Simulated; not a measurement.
# EuIrSi3: the cost of one run

Method: DFT PBE, scalar-relativistic, plane waves, PAW.

**1. Starting point**

It takes space group I4mm (No. 107, tetragonal). Conventional cell: a = 4.270 Å, b = 4.270 Å, c = 9.993 Å, α = 90.00°, β = 90.00°, γ = 90.00°. Eu (site symmetry 4mm) has 12 Si at 3.14 to 3.39 Å and 5 Ir at 3.39 to 3.46 Å in its first shell of neighbours. Ir (site symmetry 4mm) is surrounded by 5 Si at 2.39 to 2.40 Å. Si (site symmetry 4mm) is surrounded by 1 Ir at 2.39 Å and 4 Si at 2.61 Å and 4 Eu at 3.14 Å. Around Si (site symmetry 2mm) lie 2 Ir at 2.40 Å and 2 Si at 2.61 Å and 4 Eu at 3.19 to 3.39 Å.

As a file:

```
Eu Ir Si
1.0
    -2.13484    2.13484    4.99651
     2.13484   -2.13484    4.99651
     2.13484    2.13484   -4.99651
Eu Ir Si
1 1 3
Direct
  0.00086 0.00086 0.00000
  0.65437 0.65437 0.00000
  0.41480 0.41480 0.00000
  0.26399 0.76399 0.50000
  0.76399 0.26399 0.50000
```

The moments start at Eu 7.00 μB.

**2. At the starting volume (PBE, 6×6×6 mesh)**

File input.yaml:

```yaml
crystal:
  lattice:
    - [-2.13484036, 2.13484036, 4.99651056]
    - [2.13484036, -2.13484036, 4.99651056]
    - [2.13484036, 2.13484036, -4.99651056]
  atoms:
    - { symbol: Eu, position: [0.000859, 0.000859, 0.0], spin: 7.0 }
    - { symbol: Ir, position: [0.654369, 0.654369, 0.0] }
    - { symbol: Si, position: [0.4148, 0.4148, 0.0] }
    - { symbol: Si, position: [0.263986, 0.763986, 0.5] }
    - { symbol: Si, position: [0.763986, 0.263986, 0.5] }
basis:
  ecutwfc: 420
kpoints:
  mp_grid: { grid: [6, 6, 6] }
hamiltonian:
  xc: pbe
scf:
  occupations: { method: gaussian, width: 0.1 }
  lower_state_search: "off"
output:
  forces: true
  stress: true
  eigenvalues: true
  populations: true
  hubbard: { sites: [{ species: Eu, l: f }] }
magnetization:
  spin_polarized: true
```

On the command line:

```sh
dft run input.yaml --threads 8 --pin off --max-ram 14336MiB --backend cpu --events-out ev --progress --plain --runs-dir out
```

**Question.** How long does this run take on 8 threads of Arm Neoverse V2, shared host, and how much memory does it need?

About 4.8 s, with a peak of 0.56 GiB.
